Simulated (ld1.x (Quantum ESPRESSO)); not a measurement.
# An ultrasoft potential for iodine, from input to tests

Task: generate the file, and judge it by its errors in other configurations, its logarithmic derivatives, its ghosts and its cutoff.

The numbers are computed with ld1.x (Quantum ESPRESSO) 7.5 (LDA (PW92), scalar-relativistic, spin-unpolarised reference atom).

### 1 The atom and the settings

The settings as typed:

```
element                 : iodine (I, Z = 53)
type                    : ultrasoft
frozen core             : [Kr]
valence charge          : 17
reference configuration : 4d10 5s2 5p4.5 (charge +0.5)
partial waves           : 5s (bound): rcut 1.45, rcutus 1.85 bohr; 5s channel at 0.7 Ry: rcut 1.45, rcutus 1.85 bohr; 5p (bound): rcut 1.30, rcutus 1.75 bohr; 5p channel at 3.6 Ry: rcut 1.30, rcutus 1.75 bohr; 4d (bound): rcut 0.85, rcutus 1.00 bohr; 4d channel at -3.6 Ry: rcut 0.85, rcutus 1.00 bohr
local potential         : all-electron potential smoothed inside 0.85 bohr (lloc = -1)
core correction         : a·sin(br)/r model core, default radius (core density twice the valence density)
augmentation charge     : built from norm-conserving waves at rcut, not smoothed further
```

### 2 Generating the potential

File I.in:

```
 &input
   title='I', zed=53., rel=1, dft='PW', iswitch=3,
   config='[Kr] 4d10 5s2 5p4.5',
   nld=3, rlderiv=2.00, eminld=-6.0, emaxld=5.0, deld=0.02
 /
 &inputp
   pseudotype=3, tm=.true., lloc=-1, rcloc=0.85,
   nlcc=.true.,
   file_pseudopw='I.UPF', file_wfcaegen='ae.wfc', file_wfcncgen='nc.wfc', file_beta='beta', file_chi='chi', file_wfcusgen='us.wfc'
 /
6
5S  1  0   2.00   0.00  1.45  1.85  0.0
5S  1  0   0.00   0.70  1.45  1.85  0.0
5P  2  1   4.50   0.00  1.30  1.75  0.0
5P  2  1   0.00   3.60  1.30  1.75  0.0
4D  3  2  10.00   0.00  0.85  1.00  0.0
4D  3  2   0.00  -3.60  0.85  1.00  0.0
 &test
   configts(1)='4d10 5s2 5p4.5'
 /
```

Launch:

```sh
$ ld1.x < I.in > I.out
```

The output, I.out (without the banner and most projector matrices):

```text
     Program LD1 v.7.5
     --------------------------- All-electron run ----------------------------

     I
     scalar relativistic calculation

     atomic number is 53.00
     dft =PW   lsd =0 sic =0 latt =0  beta=0.20 tr2=1.0E-14
     Exchange-correlation= PW
                           (   1   4   0   0   0   0   0)
     mesh =1247 r(mesh) =  99.95380 a.u. xmin = -7.00 dx = 0.01250
     1 Ry =  13.60569312 eV, c = 137.03599908

     n l     nl                  e(Ry)          e(Ha)          e(eV)
     1 0     1S 1( 2.00)     -2422.0009     -1211.0005    -32953.0014
     2 0     2S 1( 2.00)      -374.5678      -187.2839     -5096.2550
     2 1     2P 1( 6.00)      -336.4119      -168.2060     -4577.1174
     3 0     3S 1( 2.00)       -75.8348       -37.9174     -1031.7855
     3 1     3P 1( 6.00)       -63.4692       -31.7346      -863.5419
     4 0     4S 1( 2.00)       -13.5807        -6.7903      -184.7746
     4 1     4P 1( 6.00)        -9.6981        -4.8490      -131.9492
     3 2     3D 1(10.00)       -44.8965       -22.4483      -610.8484
     4 2     4D 1(10.00)        -4.0375        -2.0187       -54.9328
     5 0     5S 1( 2.00)        -1.6135        -0.8067       -21.9524
     5 1     5P 1( 4.50)        -0.8276        -0.4138       -11.2605

     final scf error:  5.4E-15 reached in  35 iterations

     Etot =  -14220.884392 Ry,   -7110.442196 Ha, -193484.988977 eV

     Ekin =   14923.589661 Ry,    7461.794830 Ha,  203045.781216 eV
     Encl =  -34403.796068 Ry,  -17201.898034 Ha, -468087.491569 eV
     Eh   =    5609.397718 Ry,    2804.698859 Ha,   76319.743960 eV
     Exc  =    -350.075703 Ry,    -175.037851 Ha,   -4763.022584 eV

     normalization and overlap integrals

     s(1S/1S) =  1.000000  <r> =   0.0272  <r2> =    0.0010  r(max) =   0.0175
     s(2S/2S) =  1.000000  <r> =   0.1173  <r2> =    0.0162  r(max) =   0.0995
     s(2P/2P) =  1.000000  <r> =   0.1025  <r2> =    0.0128  r(max) =   0.0794
     s(3S/3S) =  1.000000  <r> =   0.3146  <r2> =    0.1131  r(max) =   0.2843
     s(3P/3P) =  1.000000  <r> =   0.3125  <r2> =    0.1133  r(max) =   0.2807
     s(4S/4S) =  1.000000  <r> =   0.7401  <r2> =    0.6191  r(max) =   0.6820
     s(4P/4P) =  1.000000  <r> =   0.7923  <r2> =    0.7158  r(max) =   0.7169
     s(3D/3D) =  1.000000  <r> =   0.2888  <r2> =    0.0987  r(max) =   0.2327
     s(4D/4D) =  1.000000  <r> =   0.9219  <r2> =    0.9961  r(max) =   0.7825
     s(5S/5S) =  1.000000  <r> =   1.9367  <r2> =    4.2460  r(max) =   1.6984
     s(5P/5P) =  1.000000  <r> =   2.3877  <r2> =    6.5417  r(max) =   1.9981

     ------------------------ End of All-electron run ------------------------

     --------------------- Generating US pseudopotential ---------------------

      Generating local potential from pseudized AE potential:
      Matching radius rcloc =   0.8500

      Local pseudo, rcloc= 0.843 Estimated cut-off energy=    34.58 Ry

      Computing core charge for nlcc:

       r > 0.56 : true rho core
       r < 0.56 : rho core = a sin(br)/r    a=  36.66  b=   3.94

      Integrated core pseudo-charge :  12.17

      Wfc   5S  rcut= 1.462  Using Troullier-Martins method
      Wfc-us  5S rcutus= 1.831  Estimated cut-off energy=    13.75 Ry

      Wfc   5S  rcut= 1.462  Using Troullier-Martins method
      Wfc-us  5S rcutus= 1.831  Estimated cut-off energy=    18.11 Ry

      Wfc   5P  rcut= 1.290  Using Troullier-Martins method
      Wfc-us  5P rcutus= 1.741  Estimated cut-off energy=    23.77 Ry

      Wfc   5P  rcut= 1.290  Using Troullier-Martins method
      Wfc-us  5P rcutus= 1.741  Estimated cut-off energy=    31.37 Ry

      Wfc   4D  rcut= 0.843  Using Troullier-Martins method
      Wfc-us  4D rcutus= 1.005  Estimated cut-off energy=   114.07 Ry

      Wfc   4D  rcut= 0.843  Using Troullier-Martins method
      Wfc-us  4D rcutus= 1.005  Estimated cut-off energy=   115.31 Ry

     ------------------- End of pseudopotential generation -------------------

     [... the all-electron block is printed once more ...]


     Computing logarithmic derivative in   2.01069
     Computing logarithmic derivative in   2.01069
     Computing the partial wave expansion
     R is outside the sphere for l=    0 j= 0.00
     R is outside the sphere for l=    0 j= 0.00
     R is outside the sphere for l=    1 j= 0.00
     R is outside the sphere for l=    1 j= 0.00
     R is outside the sphere for l=    2 j= 0.00
     R is outside the sphere for l=    2 j= 0.00

     ---------------------- Testing the pseudopotential ----------------------

     I
     scalar relativistic calculation

     atomic number is 53.00   valence charge is 17.00
     dft =PW   lsd =0 sic =0 latt =0  beta=0.20 tr2=1.0E-14
     mesh =1247 r(mesh) =  99.95380 xmin = -7.00 dx = 0.01250

     n l     nl             e AE (Ry)        e PS (Ry)    De AE-PS (Ry)
     3 2     4D   1(10.00)       -4.03749       -4.03754        0.00005
     1 0     5S   1( 2.00)       -1.61347       -1.61348        0.00001
     2 1     5P   1( 4.50)       -0.82763       -0.82763        0.00000

     eps = 7.4E-15  iter =  4

     Etot =  -14220.884392 Ry,   -7110.442196 Ha, -193484.988977 eV
     Etotps =  -250.977564 Ry,    -125.488782 Ha,   -3414.723713 eV

     Ekin =     144.643820 Ry,      72.321910 Ha,    1967.979426 eV
     Encl =    -553.323195 Ry,    -276.661597 Ha,   -7528.345586 eV
     Ehrt =     179.568272 Ry,      89.784136 Ha,    2443.150802 eV
     Ecxc =     -58.192249 Ry,     -29.096125 Ha,    -791.745883 eV
     (Ecc =     -27.890743 Ry,     -13.945372 Ha,    -379.472896 eV)
     Epseu=      36.325788 Ry,      18.162894 Ha,     494.237527 eV

     ---------------------- End of pseudopotential test ----------------------
```

Run time: 2.5 s. Hardware: 1 thread, shared host. (Generation and the later configuration tests together.)

Partial waves on a coarse radial grid (AE all-electron, PS pseudo):

```
r (bohr)    4d AE   4d PS
   0.093  -0.3464  0.0103
   0.185  -0.6244  0.0755
   0.278  -0.3809  0.2269
   0.370   0.0891  0.4519
   0.463   0.5437  0.7108
   0.555   0.8698  0.9401
   0.648   1.0609  1.0967
   0.740   1.1363  1.1590
   0.833   1.1317  1.1422
   0.925   1.0761  1.0777
   1.018   0.9911  0.9911
   1.110   0.8939  0.8939
   1.203   0.7925  0.7925
   1.295   0.6952  0.6952
   1.388   0.6034  0.6034
   1.480   0.5209  0.5209
   1.573   0.4464  0.4464
   1.665   0.3816  0.3816
   1.758   0.3244  0.3244
   1.850   0.2755  0.2755
   1.943   0.2329  0.2329
   2.035   0.1969  0.1969
   2.128   0.1659  0.1659
   2.220   0.1398  0.1398
   2.313   0.1174  0.1174
   2.405   0.0987  0.0987
```

### 3 Testing the new file in other configurations

File I.test.in:

```
 &input
   title='I', zed=53., rel=1, dft='PW', iswitch=2,
   config='[Kr] 4d10 5s2 5p4.5'
 /
 &test
   file_pseudo='I.UPF', nconf=10,
   configts(1)='4d10 5s2 5p4.5',
   configts(2)='4d10 5s2 5p5',
   configts(3)='4d10 5s2 5p4',
   configts(4)='4d10 5s2 5p3',
   configts(5)='4d10 5s2 5p1',
   configts(6)='4d10 5s2 5p5.3',
   configts(7)='4d9 5s2 5p6',
   configts(8)='4d10 5s1 5p6',
   configts(9)='4d10 5s2 5p4.5', lsdts(9)=1,
   configts(10)='4d10 5s2 5p5', lsdts(10)=1
 /
```

Launch:

```sh
$ ld1.x < I.test.in > I.test.out
```

I.test.out, the pseudopotential blocks:

```text
     ---------------------- Testing the pseudopotential ----------------------

     I
     scalar relativistic calculation

     atomic number is 53.00   valence charge is 17.00
     dft =PW   lsd =0 sic =0 latt =0  beta=0.20 tr2=1.0E-14
     mesh =1247 r(mesh) =  99.95380 xmin = -7.00 dx = 0.01250

     n l     nl             e AE (Ry)        e PS (Ry)    De AE-PS (Ry)
     3 2     4D   1(10.00)       -4.03749       -4.03754        0.00005
     1 0     5S   1( 2.00)       -1.61347       -1.61348        0.00001
     2 1     5P   1( 4.50)       -0.82763       -0.82763        0.00000

     eps = 7.4E-15  iter =  4

     Etot =  -14220.884392 Ry,   -7110.442196 Ha, -193484.988977 eV
     Etotps =  -250.977564 Ry,    -125.488782 Ha,   -3414.723713 eV

     Ekin =     144.643820 Ry,      72.321910 Ha,    1967.979426 eV
     Encl =    -553.323195 Ry,    -276.661597 Ha,   -7528.345586 eV
     Ehrt =     179.568272 Ry,      89.784136 Ha,    2443.150802 eV
     Ecxc =     -58.192249 Ry,     -29.096125 Ha,    -791.745883 eV
     (Ecc =     -27.890743 Ry,     -13.945372 Ha,    -379.472896 eV)
     Epseu=      36.325788 Ry,      18.162894 Ha,     494.237527 eV

     ---------------------- End of pseudopotential test ----------------------

     ---------------------- Testing the pseudopotential ----------------------

     I
     [...]
     n l     nl             e AE (Ry)        e PS (Ry)    De AE-PS (Ry)
     3 2     4D   1(10.00)       -3.69935       -3.69882       -0.00053
     1 0     5S   1( 2.00)       -1.29740       -1.29767        0.00027
     2 1     5P   1( 5.00)       -0.53204       -0.53193       -0.00012

     eps = 3.9E-15  iter =  9

     Etot =  -14221.223371 Ry,   -7110.611685 Ha, -193489.601017 eV
     Etotps =  -251.316608 Ry,    -125.658304 Ha,   -3419.336651 eV
     dEtot_ae =      -0.338979 Ry
     dEtot_ps =      -0.339045 Ry,   Delta E=       0.000066 Ry

     [...]
     ---------------------- End of pseudopotential test ----------------------

     ---------------------- Testing the pseudopotential ----------------------

     I
     [...]
     n l     nl             e AE (Ry)        e PS (Ry)    De AE-PS (Ry)
     3 2     4D   1(10.00)       -4.40118       -4.40211        0.00093
     1 0     5S   1( 2.00)       -1.94925       -1.94898       -0.00027
     2 1     5P   1( 4.00)       -1.14190       -1.14217        0.00027

     eps = 1.2E-15  iter =  8

     Etot =  -14220.392870 Ry,   -7110.196435 Ha, -193478.301479 eV
     Etotps =  -250.485836 Ry,    -125.242918 Ha,   -3408.033421 eV
     dEtot_ae =       0.491522 Ry
     dEtot_ps =       0.491727 Ry,   Delta E=      -0.000205 Ry

     [...]
     ---------------------- End of pseudopotential test ----------------------

     ---------------------- Testing the pseudopotential ----------------------

     I
     [...]
     n l     nl             e AE (Ry)        e PS (Ry)    De AE-PS (Ry)
     3 2     4D   1(10.00)       -5.19406       -5.19778        0.00373
     1 0     5S   1( 2.00)       -2.66960       -2.66884       -0.00075
     2 1     5P   1( 3.00)       -1.81722       -1.81864        0.00142

     eps = 3.0E-15  iter =  9

     Etot =  -14218.918514 Ry,   -7109.459257 Ha, -193458.241840 eV
     Etotps =  -249.010295 Ry,    -124.505147 Ha,   -3387.957655 eV
     dEtot_ae =       1.965878 Ry
     dEtot_ps =       1.967269 Ry,   Delta E=      -0.001391 Ry

     [...]
     ---------------------- End of pseudopotential test ----------------------

     ---------------------- Testing the pseudopotential ----------------------

     I
     [...]
     n l     nl             e AE (Ry)        e PS (Ry)    De AE-PS (Ry)
     3 2     4D   1(10.00)       -6.99486       -7.00954        0.01468  !
     1 0     5S   1( 2.00)       -4.26157       -4.26062       -0.00095
     2 1     5P   1( 1.00)       -3.31380       -3.32104        0.00725  !

     eps = 8.2E-15  iter =  8

     Etot =  -14213.817050 Ry,   -7106.908525 Ha, -193388.832882 eV
     Etotps =  -243.899624 Ry,    -121.949812 Ha,   -3318.423442 eV
     dEtot_ae =       7.067343 Ry
     dEtot_ps =       7.077939 Ry,   Delta E=      -0.010597 Ry

     [...]
     ---------------------- End of pseudopotential test ----------------------

     ---------------------- Testing the pseudopotential ----------------------

     I
     [...]
     n l     nl             e AE (Ry)        e PS (Ry)    De AE-PS (Ry)
     3 2     4D   1(10.00)       -3.51052       -3.50975       -0.00076
     1 0     5S   1( 2.00)       -1.11888       -1.11930        0.00042
     2 1     5P   1( 5.30)       -0.36513       -0.36500       -0.00013

     eps = 8.4E-15  iter =  9

     Etot =  -14221.357699 Ry,   -7110.678850 Ha, -193491.428650 eV
     Etotps =  -251.450933 Ry,    -125.725467 Ha,   -3421.164234 eV
     dEtot_ae =      -0.473307 Ry
     dEtot_ps =      -0.473370 Ry,   Delta E=       0.000062 Ry

     [...]
     ---------------------- End of pseudopotential test ----------------------

     ---------------------- Testing the pseudopotential ----------------------

     I
     [...]
     n l     nl             e AE (Ry)        e PS (Ry)    De AE-PS (Ry)
     3 2     4D   1( 9.00)       -4.17458       -4.19471        0.02014  !
     1 0     5S   1( 2.00)       -1.43035       -1.42544       -0.00491
     2 1     5P   1( 6.00)       -0.60918       -0.61005        0.00087

     eps = 6.0E-15  iter = 18

     Etot =  -14217.858432 Ry,   -7108.929216 Ha, -193443.818696 eV
     Etotps =  -247.941008 Ry,    -123.970504 Ha,   -3373.409274 eV
     dEtot_ae =       3.025960 Ry
     dEtot_ps =       3.036555 Ry,   Delta E=      -0.010595 Ry

     [...]
     ---------------------- End of pseudopotential test ----------------------

     ---------------------- Testing the pseudopotential ----------------------

     I
     [...]
     n l     nl             e AE (Ry)        e PS (Ry)    De AE-PS (Ry)
     3 2     4D   1(10.00)       -3.79464       -3.78835       -0.00629  !
     1 0     5S   1( 1.00)       -1.35088       -1.35338        0.00251
     2 1     5P   1( 6.00)       -0.57064       -0.56999       -0.00065

     eps = 2.2E-15  iter = 14

     Etot =  -14220.450532 Ry,   -7110.225266 Ha, -193479.086009 eV
     Etotps =  -250.542005 Ry,    -125.271002 Ha,   -3408.797630 eV
     dEtot_ae =       0.433860 Ry
     dEtot_ps =       0.435559 Ry,   Delta E=      -0.001699 Ry

     [...]
     ---------------------- End of pseudopotential test ----------------------

     ---------------------- Testing the pseudopotential ----------------------

     I
     [...]
     n l     nl             e AE (Ry)        e PS (Ry)    De AE-PS (Ry)
     3 2     4D   1( 5.00)       -4.04154       -4.04074       -0.00080
     1 0     5S   1( 1.00)       -1.64112       -1.64096       -0.00016
     2 1     5P   1( 3.00)       -0.85505       -0.85530        0.00026
     3 2     4D   2( 5.00)       -4.02781       -4.02852        0.00072
     1 0     5S   2( 1.00)       -1.57882       -1.57891        0.00008
     2 1     5P   2( 1.50)       -0.79359       -0.79322       -0.00037

     eps = 8.3E-15  iter =  8

     Etot =  -14220.907348 Ry,   -7110.453674 Ha, -193485.301306 eV
     Etotps =  -251.000764 Ry,    -125.500382 Ha,   -3415.039367 eV
     dEtot_ae =      -0.022956 Ry
     dEtot_ps =      -0.023200 Ry,   Delta E=       0.000244 Ry

     [...]
     ---------------------- End of pseudopotential test ----------------------

     ---------------------- Testing the pseudopotential ----------------------

     I
     [...]
     n l     nl             e AE (Ry)        e PS (Ry)    De AE-PS (Ry)
     3 2     4D   1( 5.00)       -3.70237       -3.70132       -0.00105
     1 0     5S   1( 1.00)       -1.31543       -1.31561        0.00018
     2 1     5P   1( 3.00)       -0.54964       -0.54968        0.00005
     3 2     4D   2( 5.00)       -3.69376       -3.69367       -0.00009
     1 0     5S   2( 1.00)       -1.27635       -1.27667        0.00033
     2 1     5P   2( 2.00)       -0.51169       -0.51136       -0.00032

     eps = 4.2E-15  iter = 10

     Etot =  -14221.232843 Ry,   -7110.616421 Ha, -193489.729887 eV
     Etotps =  -251.326175 Ry,    -125.663088 Ha,   -3419.466814 eV
     dEtot_ae =      -0.348450 Ry
     dEtot_ps =      -0.348611 Ry,   Delta E=       0.000161 Ry

     [...]
     ---------------------- End of pseudopotential test ----------------------
```

Energies count from the reference configuration 4d10 5s2 5p4.5; the error is all-electron less pseudo. Spin-polarised rows fill open shells by Hund's rule and count from the unpolarised reference.

| valence configuration | charge | ΔE all-electron (eV) | error AE − PS (meV) |
| --- | --- | --- | --- |
| 4d10 5s2 5p5 | 0 | -4.612 | +0.9 |
| 4d10 5s2 5p4 | +1 | 6.687 | -2.8 |
| 4d10 5s2 5p3 | +2 | 26.747 | -19 |
| 4d10 5s2 5p1 | +4 | 96.156 | -144 |
| 4d10 5s2 5p5.3 | -0.3 | -6.440 | +0.8 |
| 4d9 5s2 5p6 | 0 | 41.170 | -144 |
| 4d10 5s1 5p6 | 0 | 5.903 | -23 |
| 4d10 5s2 5p4.5 (spin-polarised) | +0.5 | -0.312 | +3.3 |
| 4d10 5s2 5p5 (spin-polarised) | 0 | -4.741 | +2.2 |

### 4 Scattering by logarithmic derivatives

Taken from the files of the generation run. The phase is arctan(r·u′/u) with u = r·R, unwrapped, with energies in Ry. A pole is an energy at which the radial function vanishes at the test radius. The pseudo phase is shifted by a multiple of π to meet the all-electron one at the reference energy. Levels narrower than the energy grid can be missing from the poles. The last column is the largest difference on the grid between −1 and +1 Ry.

| channel | radius (bohr) | reference (Ry) | poles AE | poles PS | window around the reference with phases within 0.05 rad (Ry) | largest difference near zero (rad) |
| --- | --- | --- | --- | --- | --- | --- |
| s | 2.01 | -1.61 | 1.49 | 1.50 | the whole range | 0.000 |
| p | 2.01 | -0.83 | 3.44 | 3.45 | the whole range | 0.001 |
| d | 2.01 | -4.04 | -3.87 | -3.87 | the whole range | 0.007 |

Phases (rad) along the scan:

```
E (Ry)    d AE    d PS    p AE    p PS
 -6.00   1.332   1.332   1.329   1.329
 -5.48   1.307   1.307   1.312   1.312
 -4.96   1.259   1.259   1.292   1.291
 -4.44   1.065   1.064   1.266   1.266
 -3.92  -1.522  -1.522   1.233   1.233
 -3.40  -1.729  -1.729   1.188   1.188
 -2.88  -1.787  -1.787   1.125   1.125
 -2.36  -1.827  -1.827   1.028   1.028
 -1.84  -1.866  -1.867   0.864   0.864
 -1.32  -1.911  -1.911   0.549   0.549
 -0.80  -1.968  -1.969  -0.042  -0.042
 -0.28  -2.048  -2.049  -0.692  -0.692
  0.24  -2.170  -2.174  -1.067  -1.066
  0.76  -2.381  -2.387  -1.259  -1.258
  1.28  -2.771  -2.787  -1.370  -1.369
  1.80  -3.386  -3.410  -1.443  -1.441
  2.32  -3.922  -3.939  -1.494  -1.493
  2.84  -4.222  -4.233  -1.534  -1.533
  3.36  -4.387  -4.395  -1.566  -1.566
  3.88  -4.488  -4.494  -1.594  -1.594
  4.40  -4.556  -4.561  -1.619  -1.621
  4.92  -4.606  -4.610  -1.643  -1.648
```

### 5 Plane-wave convergence, by spherical Bessel functions

This step uses the generator's waves and projectors in a separate script. Basis: spherical Bessel functions vanishing at 20 bohr, q² up to the cutoff; potential fixed at the reference.

All-electron valence levels (Ry): 5s -1.6135, 5p -0.8276, 4d -4.0375. The lowest levels of each channel (Ry) by cutoff; the last column sums, over occupied levels, occupation times the distance from the level at 400 Ry. A positive value at high cutoff is not a bound level.

```
cutoff (Ry)       s #1     s #2     p #1     p #2     d #1    f #1  Σ f·Δε (mRy)
          8    -1.6192  -0.2125  -0.8188  -0.0852  -0.4340  0.0372       36086.5
         18   -59.4636  -1.6128  -0.8275  -0.0861  -1.3554  0.0372       26823.7
         35  -161.3956  -1.6134  -2.2935  -0.8259  -2.6952  0.0371       13432.1
         55  -199.0977  -1.6135  -5.9525  -0.8272  -3.7017  0.0371        3360.5
         80  -203.7607  -1.6135  -8.3507  -0.8275  -3.9968  0.0371         408.3
        120  -204.3130  -1.6135  -9.5877  -0.8276  -4.0364  0.0371          12.3
        160  -204.3201  -1.6135  -9.8375  -0.8276  -4.0370  0.0371           5.8
        200  -204.3250  -1.6135  -9.8785  -0.8276  -4.0374  0.0371           1.4
        260  -204.3254  -1.6135  -9.8885  -0.8276  -4.0375  0.0371           0.7
        350  -204.3257  -1.6135  -9.8891  -0.8276  -4.0376  0.0371           0.2
        400  -204.3258  -1.6135  -9.8891  -0.8276  -4.0376  0.0371           0.0
```

The sum stays within 10 mRy from 160 Ry and within 1 mRy from 260 Ry. The sum leaves out empty levels, which can need more. Ghost test: ghost states, bound below the all-electron valence or empty levels of the same l: s at -2780.0 eV, p at -134.5 eV.

### 6 Summary of results

```
                                                quantity                              value
               cutoffs for 10 and 1 mRy, occupied levels                  160 Ry and 260 Ry
                                            bound ghosts  s at -2779.99 eV, p at -134.55 eV
         largest test error (AE − PS), unpolarised tests         -144 meV, for 4d10 5s2 5p1
largest phase difference near zero energy, channels read                          0.007 rad
         lowest eigenvalue of the overlap (Bessel basis)                          0.058 (s)
```

In words: It has a bound ghost (s, p), a state that the atom doesn't have, and that rules the file out. Close by lies the frozen 4p level (-131.9 eV). By total energies transferability is fair for so large an energy: the largest error is 144 meV on 96.2 eV, for 4d10 5s2 5p1. That test lies far up in energy; among those under 40 eV, nearer to bonding, the largest error is 23 meV. The potential is very hard: the looser tolerance needs 160 Ry. The slowest occupied level is 4d: taken alone it needs 160 Ry to come within 1 mRy, against 45 Ry for 5p. Near zero energy the phases of the channels with partial waves agree within 0.007 rad. All of this concerns the isolated atom, not yet a solid.
